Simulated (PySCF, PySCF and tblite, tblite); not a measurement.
# C₆H₁₀FN: a scan of pyramidal angle, part 2 of 4

PySCF and tblite. Atoms count from 0. The steps go on from the part before.

## Step 9: Shieldings, coordinate held at 28: PBE0/pcSseg-1 in chloroform

The job: settings as JSON, then the geometry in Å.

```
{"job": {"kind": "nmr", "xc": "PBE0", "basis": "pcSseg-1", "solvent": "chloroform", "every": 1, "pop": false}, "charge": 0, "multiplicity": 1}
F     -0.556303     1.480372     1.730001
C     -0.263318     0.790261     0.574847
C      0.886505     1.394184    -0.241000
C      1.612653     0.038239    -0.201208
C      0.521423    -0.530286     0.728177
C     -0.395325    -1.596978     0.110893
N     -1.286021    -0.878621    -0.775393
C     -1.548959     0.410529    -0.183527
H      1.401075     2.183092     0.302646
H      0.607394     1.760214    -1.227380
H      2.608517     0.068866     0.234088
H      1.662203    -0.463555    -1.165977
H      0.853387    -0.771780     1.734123
H     -0.995859    -2.063691     0.899534
H      0.152721    -2.373379    -0.420998
H     -1.053063    -0.885281    -1.755521
H     -1.841384     1.149489    -0.927836
H     -2.353441     0.311135     0.554730
```

Standard output:

```text
coarse grid: 14864 points
cycle   1  E = -388.6279438097  dE =  1.184e+00  |g| = 5.444e-01  |ddm| = 3.825e+00
cycle   2  E = -388.6081092278  dE =  1.983e-02  |g| = 6.780e-01  |ddm| = 9.221e-01
cycle   3  E = -388.6862474300  dE = -7.814e-02  |g| = 5.814e-02  |ddm| = 5.020e-01
cycle   4  E = -388.6867110154  dE = -4.636e-04  |g| = 3.178e-02  |ddm| = 6.373e-02
cycle   5  E = -388.6869269923  dE = -2.160e-04  |g| = 5.411e-03  |ddm| = 2.945e-02
cycle   6  E = -388.6869324769  dE = -5.485e-06  |g| = 1.891e-03  |ddm| = 6.513e-03
final grid: 143568 points
cycle   7  E = -388.7428164563  dE = -5.464e-05  |g| = 1.067e-02  |ddm| = 3.862e-02
cycle   8  E = -388.7427953544  dE =  2.110e-05  |g| = 1.509e-02  |ddm| = 2.208e-02
cycle   9  E = -388.7428424089  dE = -4.705e-05  |g| = 1.148e-03  |ddm| = 1.242e-02
cycle  10  E = -388.7428426251  dE = -2.162e-07  |g| = 3.085e-04  |ddm| = 1.019e-03
cycle  11  E = -388.7428426399  dE = -1.472e-08  |g| = 5.598e-05  |ddm| = 2.385e-04
cycle  12  E = -388.7428426404  dE = -5.201e-10  |g| = 2.433e-05  |ddm| = 6.635e-05
converged SCF energy = -388.7428426404

GIAO shielding tensors (ppm)
atom      isotropic    diamagn.    paramagn.     s11        s22        s33       span
  0 F      351.630     474.443    -122.813    311.294    340.045    403.551     92.257
  1 C       80.593     244.796    -164.203     39.579     69.268    132.931     93.353
  2 C      154.918     251.508     -96.590    143.614    144.516    176.625     33.011
  3 C      169.704     249.786     -80.082    156.018    170.175    182.920     26.901
  4 C      139.799     252.311    -112.512    122.481    138.598    158.318     35.836
  5 C      131.299     244.246    -112.947     98.194    140.733    154.970     56.776
  6 N      231.984     323.690     -91.706    159.024    249.423    287.505    128.481
  7 C      126.038     246.218    -120.180     93.554    134.104    150.456     56.902
  8 H       29.173      29.959      -0.785     25.821     27.129     34.570      8.749
  9 H       29.666      30.677      -1.011     26.602     27.241     35.155      8.553
 10 H       29.542      29.959      -0.417     25.680     26.542     36.404     10.724
 11 H       30.711      30.984      -0.272     27.365     28.865     35.904      8.539
 12 H       29.043      32.063      -3.020     25.252     27.893     33.983      8.731
 13 H       28.370      29.238      -0.868     22.367     27.136     35.608     13.241
 14 H       28.828      29.331      -0.502     24.592     26.624     35.269     10.677
 15 H       29.617      33.564      -3.947     22.726     25.718     40.407     17.682
 16 H       28.510      29.480      -0.970     25.190     26.825     33.517      8.327
 17 H       28.582      29.261      -0.679     23.093     28.016     34.638     11.545
```

It took 20 s on 1 thread of Intel Xeon 6975P-C, shared host; peak memory 1 GiB.

In short: HOMO -6.28 eV, LUMO 1.50 eV; dipole 2.54 D.

## Step 10: Shieldings, coordinate held at -36.8: PBE0/pcSseg-1 in chloroform

The job: settings as JSON, then the geometry in Å.

```
{"job": {"kind": "nmr", "xc": "PBE0", "basis": "pcSseg-1", "solvent": "chloroform", "every": 1, "pop": false}, "charge": 0, "multiplicity": 1}
F     -0.635739     1.433003     1.711394
C     -0.252431     0.792787     0.551879
C      0.933641     1.441217    -0.166954
C      1.646876     0.078665    -0.183989
C      0.539832    -0.520958     0.704813
C     -0.334996    -1.575540     0.042062
N     -1.070010    -0.807211    -0.960302
C     -1.469797     0.426741    -0.293601
H      1.424393     2.181749     0.460665
H      0.704028     1.875257    -1.136811
H      2.642273     0.071944     0.253240
H      1.674668    -0.375655    -1.170638
H      0.845711    -0.778699     1.715458
H     -0.991781    -2.039474     0.794598
H      0.245425    -2.358143    -0.449647
H     -1.893884    -1.320428    -1.258259
H     -1.714521     1.189005    -1.035250
H     -2.327479     0.302232     0.385285
```

Standard output:

```text
coarse grid: 14864 points
cycle   1  E = -388.6317538204  dE =  1.183e+00  |g| = 5.424e-01  |ddm| = 3.816e+00
cycle   2  E = -388.6125812689  dE =  1.917e-02  |g| = 6.723e-01  |ddm| = 9.085e-01
cycle   3  E = -388.6896690129  dE = -7.709e-02  |g| = 5.518e-02  |ddm| = 4.940e-01
cycle   4  E = -388.6900480749  dE = -3.791e-04  |g| = 3.132e-02  |ddm| = 5.828e-02
cycle   5  E = -388.6902543182  dE = -2.062e-04  |g| = 5.330e-03  |ddm| = 2.925e-02
cycle   6  E = -388.6902594933  dE = -5.175e-06  |g| = 2.073e-03  |ddm| = 5.835e-03
final grid: 143568 points
cycle   7  E = -388.7454956843  dE = -5.189e-05  |g| = 1.105e-02  |ddm| = 3.955e-02
cycle   8  E = -388.7454712502  dE =  2.443e-05  |g| = 1.584e-02  |ddm| = 2.260e-02
cycle   9  E = -388.7455236252  dE = -5.237e-05  |g| = 1.176e-03  |ddm| = 1.300e-02
cycle  10  E = -388.7455238541  dE = -2.289e-07  |g| = 3.144e-04  |ddm| = 1.039e-03
cycle  11  E = -388.7455238694  dE = -1.529e-08  |g| = 5.849e-05  |ddm| = 2.539e-04
cycle  12  E = -388.7455238700  dE = -5.813e-10  |g| = 2.430e-05  |ddm| = 7.439e-05
converged SCF energy = -388.7455238700

GIAO shielding tensors (ppm)
atom      isotropic    diamagn.    paramagn.     s11        s22        s33       span
  0 F      347.987     474.385    -126.398    308.820    336.657    398.484     89.664
  1 C       82.934     243.852    -160.918     47.109     68.102    133.593     86.484
  2 C      154.012     251.069     -97.057    141.927    143.781    176.326     34.399
  3 C      170.109     249.393     -79.284    158.272    169.037    183.017     24.745
  4 C      141.659     251.647    -109.988    127.046    136.636    161.296     34.249
  5 C      130.796     245.167    -114.371    109.252    128.428    154.708     45.456
  6 N      218.358     318.914    -100.556    155.035    223.683    276.356    121.321
  7 C      125.303     246.578    -121.275    104.375    126.608    144.928     40.553
  8 H       29.153      29.715      -0.562     25.859     27.095     34.506      8.647
  9 H       29.475      29.936      -0.462     26.376     26.878     35.170      8.794
 10 H       29.658      29.632       0.026     25.762     26.486     36.725     10.963
 11 H       30.263      30.171       0.092     26.533     28.955     35.300      8.767
 12 H       28.966      31.637      -2.671     25.297     27.859     33.743      8.447
 13 H       28.446      29.908      -1.462     23.323     26.884     35.132     11.809
 14 H       28.697      29.291      -0.594     24.840     25.984     35.266     10.426
 15 H       30.647      30.657      -0.010     21.652     28.144     42.146     20.494
 16 H       28.381      29.267      -0.886     25.342     26.326     33.475      8.132
 17 H       28.559      29.900      -1.341     23.798     27.831     34.049     10.251
```

Run time: 19 s. Hardware: 1 thread of Intel Xeon 6975P-C, shared host; peak memory 0.95 GiB.

This run: HOMO -6.67 eV, LUMO 1.40 eV; dipole 1.59 D.

## Step 11: Shieldings, coordinate held at -14.5: PBE0/pcSseg-1 in chloroform

The job: settings as JSON, then the geometry in Å.

```
{"job": {"kind": "nmr", "xc": "PBE0", "basis": "pcSseg-1", "solvent": "chloroform", "every": 1, "pop": false}, "charge": 0, "multiplicity": 1}
F     -0.614437     1.432896     1.725276
C     -0.260886     0.790305     0.557824
C      0.923523     1.431898    -0.172028
C      1.636198     0.070256    -0.184094
C      0.531230    -0.525433     0.709406
C     -0.334314    -1.605927     0.070373
N     -1.190587    -0.848521    -0.800342
C     -1.498781     0.449583    -0.272983
H      1.419074     2.176086     0.446744
H      0.690381     1.861927    -1.142778
H      2.631650     0.068435     0.252720
H      1.669194    -0.389139    -1.168294
H      0.844063    -0.762936     1.722612
H     -0.885109    -2.158619     0.854763
H      0.254708    -2.323751    -0.506016
H     -1.796430    -1.296135    -1.460729
H     -1.671657     1.165872    -1.080658
H     -2.376774     0.464910     0.399702
```

Standard output:

```text
coarse grid: 14864 points
cycle   1  E = -388.6246153834  dE =  1.221e+00  |g| = 5.487e-01  |ddm| = 3.831e+00
cycle   2  E = -388.6018342354  dE =  2.278e-02  |g| = 6.906e-01  |ddm| = 9.225e-01
cycle   3  E = -388.6839153515  dE = -8.208e-02  |g| = 5.138e-02  |ddm| = 5.084e-01
cycle   4  E = -388.6842341472  dE = -3.188e-04  |g| = 3.193e-02  |ddm| = 5.863e-02
cycle   5  E = -388.6844513902  dE = -2.172e-04  |g| = 4.859e-03  |ddm| = 2.895e-02
cycle   6  E = -388.6844553042  dE = -3.914e-06  |g| = 2.190e-03  |ddm| = 5.458e-03
final grid: 143568 points
cycle   7  E = -388.7402415090  dE = -5.533e-05  |g| = 1.147e-02  |ddm| = 4.067e-02
cycle   8  E = -388.7402156323  dE =  2.588e-05  |g| = 1.640e-02  |ddm| = 2.340e-02
cycle   9  E = -388.7402710941  dE = -5.546e-05  |g| = 1.162e-03  |ddm| = 1.344e-02
cycle  10  E = -388.7402713183  dE = -2.242e-07  |g| = 3.146e-04  |ddm| = 1.036e-03
cycle  11  E = -388.7402713335  dE = -1.521e-08  |g| = 6.517e-05  |ddm| = 2.578e-04
cycle  12  E = -388.7402713342  dE = -7.122e-10  |g| = 2.686e-05  |ddm| = 7.794e-05
converged SCF energy = -388.7402713342

GIAO shielding tensors (ppm)
atom      isotropic    diamagn.    paramagn.     s11        s22        s33       span
  0 F      343.944     474.432    -130.488    307.769    333.645    390.418     82.650
  1 C       82.957     244.352    -161.395     46.571     68.822    133.478     86.907
  2 C      153.368     250.900     -97.532    139.464    143.586    177.054     37.590
  3 C      168.571     249.124     -80.553    153.491    169.481    182.740     29.248
  4 C      140.969     251.413    -110.444    124.547    137.557    160.801     36.254
  5 C      132.231     242.957    -110.726    110.170    133.323    153.200     43.029
  6 N      238.931     323.957     -85.026    147.359    258.902    310.533    163.174
  7 C      126.141     244.361    -118.220    104.725    128.461    145.236     40.512
  8 H       29.145      29.721      -0.576     25.962     27.136     34.336      8.374
  9 H       29.452      30.042      -0.590     26.353     26.900     35.102      8.748
 10 H       29.561      29.639      -0.078     25.754     26.520     36.408     10.654
 11 H       30.387      30.301       0.086     26.911     28.745     35.504      8.593
 12 H       28.944      31.570      -2.625     25.312     27.854     33.667      8.354
 13 H       28.085      28.810      -0.725     22.607     26.429     35.220     12.613
 14 H       28.552      29.044      -0.492     24.970     25.768     34.919      9.949
 15 H       31.281      32.043      -0.762     21.499     28.271     44.072     22.573
 16 H       28.099      29.108      -1.009     25.297     25.998     33.002      7.705
 17 H       28.225      28.840      -0.615     23.228     27.316     34.132     10.904
```

Run time: 19 s. Hardware: 1 thread of Intel Xeon 6975P-C, shared host; peak memory 0.93 GiB.

In short: HOMO -5.93 eV, LUMO 1.56 eV; dipole 2.08 D.

## Step 12: Shieldings, coordinate held at 14.2: PBE0/pcSseg-1 in chloroform

The job: settings as JSON, then the geometry in Å.

```
{"job": {"kind": "nmr", "xc": "PBE0", "basis": "pcSseg-1", "solvent": "chloroform", "every": 1, "pop": false}, "charge": 0, "multiplicity": 1}
F     -0.568583     1.465989     1.732006
C     -0.260191     0.792671     0.570053
C      0.904678     1.408616    -0.214807
C      1.628492     0.052196    -0.184855
C      0.525444    -0.527137     0.723486
C     -0.368655    -1.602564     0.094034
N     -1.276236    -0.871237    -0.748456
C     -1.534695     0.433193    -0.211441
H      1.408129     2.186433     0.354193
H      0.645681     1.793031    -1.198984
H      2.619163     0.073938     0.262350
H      1.686379    -0.436257    -1.155296
H      0.844145    -0.766806     1.734501
H     -0.924919    -2.127823     0.885304
H      0.202094    -2.336736    -0.476364
H     -1.388908    -1.075602    -1.719379
H     -1.767178     1.159359    -0.991606
H     -2.369644     0.406600     0.506134
```

Standard output:

```text
coarse grid: 14864 points
cycle   1  E = -388.6221479715  dE =  1.206e+00  |g| = 5.479e-01  |ddm| = 3.834e+00
cycle   2  E = -388.5997936821  dE =  2.235e-02  |g| = 6.890e-01  |ddm| = 9.259e-01
cycle   3  E = -388.6812866503  dE = -8.149e-02  |g| = 5.354e-02  |ddm| = 5.113e-01
cycle   4  E = -388.6816585225  dE = -3.719e-04  |g| = 3.202e-02  |ddm| = 6.115e-02
cycle   5  E = -388.6818787443  dE = -2.202e-04  |g| = 5.050e-03  |ddm| = 2.908e-02
cycle   6  E = -388.6818831860  dE = -4.442e-06  |g| = 2.031e-03  |ddm| = 6.026e-03
final grid: 143568 points
cycle   7  E = -388.7378375895  dE = -5.377e-05  |g| = 1.114e-02  |ddm| = 3.982e-02
cycle   8  E = -388.7378140592  dE =  2.353e-05  |g| = 1.583e-02  |ddm| = 2.305e-02
cycle   9  E = -388.7378656128  dE = -5.155e-05  |g| = 1.154e-03  |ddm| = 1.307e-02
cycle  10  E = -388.7378658326  dE = -2.198e-07  |g| = 3.085e-04  |ddm| = 1.028e-03
cycle  11  E = -388.7378658472  dE = -1.464e-08  |g| = 6.044e-05  |ddm| = 2.450e-04
cycle  12  E = -388.7378658478  dE = -6.066e-10  |g| = 2.602e-05  |ddm| = 7.183e-05
converged SCF energy = -388.7378658478

GIAO shielding tensors (ppm)
atom      isotropic    diamagn.    paramagn.     s11        s22        s33       span
  0 F      347.827     474.428    -126.600    309.649    337.648    396.186     86.537
  1 C       81.407     244.675    -163.268     41.385     69.341    133.494     92.109
  2 C      154.363     251.103     -96.740    141.528    144.452    177.111     35.583
  3 C      168.956     249.383     -80.427    153.430    170.375    183.065     29.635
  4 C      139.642     251.672    -112.030    121.975    138.822    158.128     36.152
  5 C      132.034     242.981    -110.947    101.816    139.503    154.784     52.968
  6 N      245.304     325.035     -79.732    150.652    286.616    298.643    147.991
  7 C      126.412     244.696    -118.285     96.719    132.736    149.780     53.061
  8 H       29.167      29.817      -0.650     25.920     27.151     34.429      8.509
  9 H       29.585      30.412      -0.827     26.489     27.155     35.112      8.623
 10 H       29.527      29.798      -0.272     25.730     26.580     36.269     10.539
 11 H       30.610      30.680      -0.070     27.292     28.750     35.788      8.495
 12 H       29.020      31.823      -2.803     25.302     27.874     33.884      8.583
 13 H       28.125      28.760      -0.635     21.940     26.894     35.539     13.600
 14 H       28.680      29.146      -0.466     24.815     26.340     34.885     10.070
 15 H       30.216      33.412      -3.196     21.839     26.267     42.542     20.703
 16 H       28.268      29.269      -1.001     25.299     26.452     33.054      7.755
 17 H       28.326      28.810      -0.484     22.660     27.784     34.535     11.875
```

It took 19 s on 1 thread of Intel Xeon 6975P-C, shared host; peak memory 0.95 GiB.

Key values: HOMO -5.91 eV, LUMO 1.57 eV; dipole 2.63 D.

## Step 13: Shieldings, coordinate held at 37.6: PBE0/pcSseg-1 in chloroform

The job: settings as JSON, then the geometry in Å.

```
{"job": {"kind": "nmr", "xc": "PBE0", "basis": "pcSseg-1", "solvent": "chloroform", "every": 1, "pop": false}, "charge": 0, "multiplicity": 1}
F     -0.553100     1.484717     1.724255
C     -0.269415     0.786035     0.571839
C      0.872001     1.383375    -0.261062
C      1.596694     0.026258    -0.220309
C      0.514177    -0.534057     0.724146
C     -0.413406    -1.594400     0.119433
N     -1.296951    -0.888269    -0.803020
C     -1.557950     0.395661    -0.170707
H      1.394816     2.172697     0.273697
H      0.582692     1.748264    -1.245068
H      2.595748     0.060108     0.206041
H      1.641991    -0.485507    -1.180429
H      0.854795    -0.774601     1.727549
H     -1.034383    -2.033729     0.905466
H      0.123930    -2.391207    -0.394001
H     -0.811674    -0.736028    -1.682702
H     -1.878078     1.140123    -0.898675
H     -2.349684     0.263369     0.573747
```

Standard output:

```text
coarse grid: 14864 points
cycle   1  E = -388.6316185205  dE =  1.168e+00  |g| = 5.401e-01  |ddm| = 3.813e+00
cycle   2  E = -388.6136228204  dE =  1.800e-02  |g| = 6.687e-01  |ddm| = 9.050e-01
cycle   3  E = -388.6887272808  dE = -7.510e-02  |g| = 6.197e-02  |ddm| = 4.894e-01
cycle   4  E = -388.6892672016  dE = -5.399e-04  |g| = 3.205e-02  |ddm| = 6.578e-02
cycle   5  E = -388.6894866139  dE = -2.194e-04  |g| = 5.474e-03  |ddm| = 2.989e-02
cycle   6  E = -388.6894924831  dE = -5.869e-06  |g| = 1.719e-03  |ddm| = 6.542e-03
final grid: 143568 points
cycle   7  E = -388.7456714164  dE = -6.496e-05  |g| = 1.060e-02  |ddm| = 4.456e-02
cycle   8  E = -388.7456515602  dE =  1.986e-05  |g| = 1.483e-02  |ddm| = 2.165e-02
cycle   9  E = -388.7456973432  dE = -4.578e-05  |g| = 1.197e-03  |ddm| = 1.219e-02
cycle  10  E = -388.7456975720  dE = -2.289e-07  |g| = 3.278e-04  |ddm| = 1.061e-03
cycle  11  E = -388.7456975888  dE = -1.675e-08  |g| = 5.762e-05  |ddm| = 2.536e-04
cycle  12  E = -388.7456975893  dE = -5.697e-10  |g| = 2.534e-05  |ddm| = 7.338e-05
converged SCF energy = -388.7456975893

GIAO shielding tensors (ppm)
atom      isotropic    diamagn.    paramagn.     s11        s22        s33       span
  0 F      352.640     474.505    -121.865    310.503    340.289    407.126     96.623
  1 C       80.811     245.026    -164.215     40.513     69.207    132.715     92.202
  2 C      155.022     251.750     -96.728    143.591    145.057    176.418     32.828
  3 C      170.067     250.130     -80.063    157.417    170.067    182.718     25.301
  4 C      140.602     252.896    -112.294    124.007    138.276    159.522     35.516
  5 C      130.138     245.229    -115.092     97.008    139.257    154.148     57.139
  6 N      219.702     322.991    -103.289    164.360    229.692    265.054    100.695
  7 C      125.133     247.381    -122.249     92.422    133.923    149.053     56.631
  8 H       29.150      30.041      -0.891     25.750     27.077     34.623      8.873
  9 H       29.678      30.744      -1.066     26.659     27.208     35.167      8.508
 10 H       29.536      30.057      -0.521     25.635     26.487     36.486     10.851
 11 H       30.738      31.072      -0.334     27.328     28.929     35.956      8.627
 12 H       28.993      32.168      -3.174     25.166     27.848     33.966      8.800
 13 H       28.547      29.606      -1.060     23.017     27.097     35.526     12.509
 14 H       28.914      29.497      -0.583     24.484     26.739     35.519     11.035
 15 H       29.664      33.532      -3.868     24.027     25.991     38.975     14.949
 16 H       28.643      29.670      -1.028     25.122     27.000     33.806      8.683
 17 H       28.747      29.614      -0.867     23.699     27.965     34.576     10.876
```

It took 19 s on 1 thread of Intel Xeon 6975P-C, shared host; peak memory 0.93 GiB.

Key values: HOMO -6.73 eV, LUMO 1.46 eV; dipole 2.40 D.

(Continued in part 3 of 4.)
